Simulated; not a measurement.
This script drives the program through its Python package.

`run_torsion.py`:
```python
import dft
from ase import Atoms

atoms = Atoms(["N", "B", "B", "C", "H", "H", "H", "H", "H"], positions=[
    [-0.3825, 1.5287, -0.9304],
    [0.0594, 0.3875, -0.1285],
    [1.2549, -0.7809, 0.2729],
    [-0.1149, -0.8564, 0.7271],
    [-0.8423, 1.1756, -1.8357],
    [-1.2167, 2.0175, -0.4046],
    [2.4066, -1.2235, 0.2177],
    [-0.729, -1.6467, 0.213],
    [-0.3469, -0.648, 1.8514],
])

first = (
    dft.Crystal.molecule_from_ase(atoms).calculation()
    .basis(gaussian="6-31G*")
    .functional("hf")
    .relax(force_tolerance=0.02, max_steps=80)
)
atoms.positions = first.run(threads=1, backend="cpu").report["positions_ang"]

start = atoms.get_dihedral(2, 1, 0, 4)
energies = {}
for turn in range(0, 360, 30):
    turned = atoms.copy()
    turned.set_dihedral(2, 1, 0, 4, start + turn, indices=[0, 4, 5])
    job = dft.Crystal.molecule_from_ase(turned).calculation()
    job = job.basis(gaussian="6-31G*")
    job = job.functional("hf")
    energies[round((start + turn) % 360)] = job.run(threads=1, backend="cpu").report["free_energy_ev"]
floor = min(energies.values())
print("dihedral B2-B1-N0-H4 (deg)   E - E(min) (eV)")
for angle, e in sorted(energies.items()):
    print(f"{angle:8d} {(e - floor):14.3f}  " + "#" * int(30 * (e - floor) / max(max(energies.values()) - floor, 1e-9)))
```

It is started by `python run_torsion.py`. How long does it take on 1 thread of Arm Neoverse N1 (shared host), and how much memory does it need?

It took about 44 s, with a peak of 0.2 GiB, for 13 runs of the engine.

```console
$ python run_torsion.py
dihedral B2-B1-N0-H4 (deg)   E - E(min) (eV)
       3          0.000
      33          0.269  #####
      63          0.921  ####################
      93          1.372  ##############################
     123          0.934  ####################
     153          0.269  #####
     183          0.001
     213          0.269  #####
     243          0.921  ####################
     273          1.372  #############################
     303          0.933  ####################
     333          0.268  #####
```

The lowest point is at 3° and the highest at 93°, 1.372 eV (132.4 kJ/mol) above it, with the rest of the molecule held.

The scan is rigid and the energies are electronic, in a modest basis. With rigid groups the curve can differ much from the relaxed path, the start wasn't checked as a minimum of this torsion, and equivalent turns needn't return to the same energy.

(Lines on the test bed's own set-up are left out of the output.)
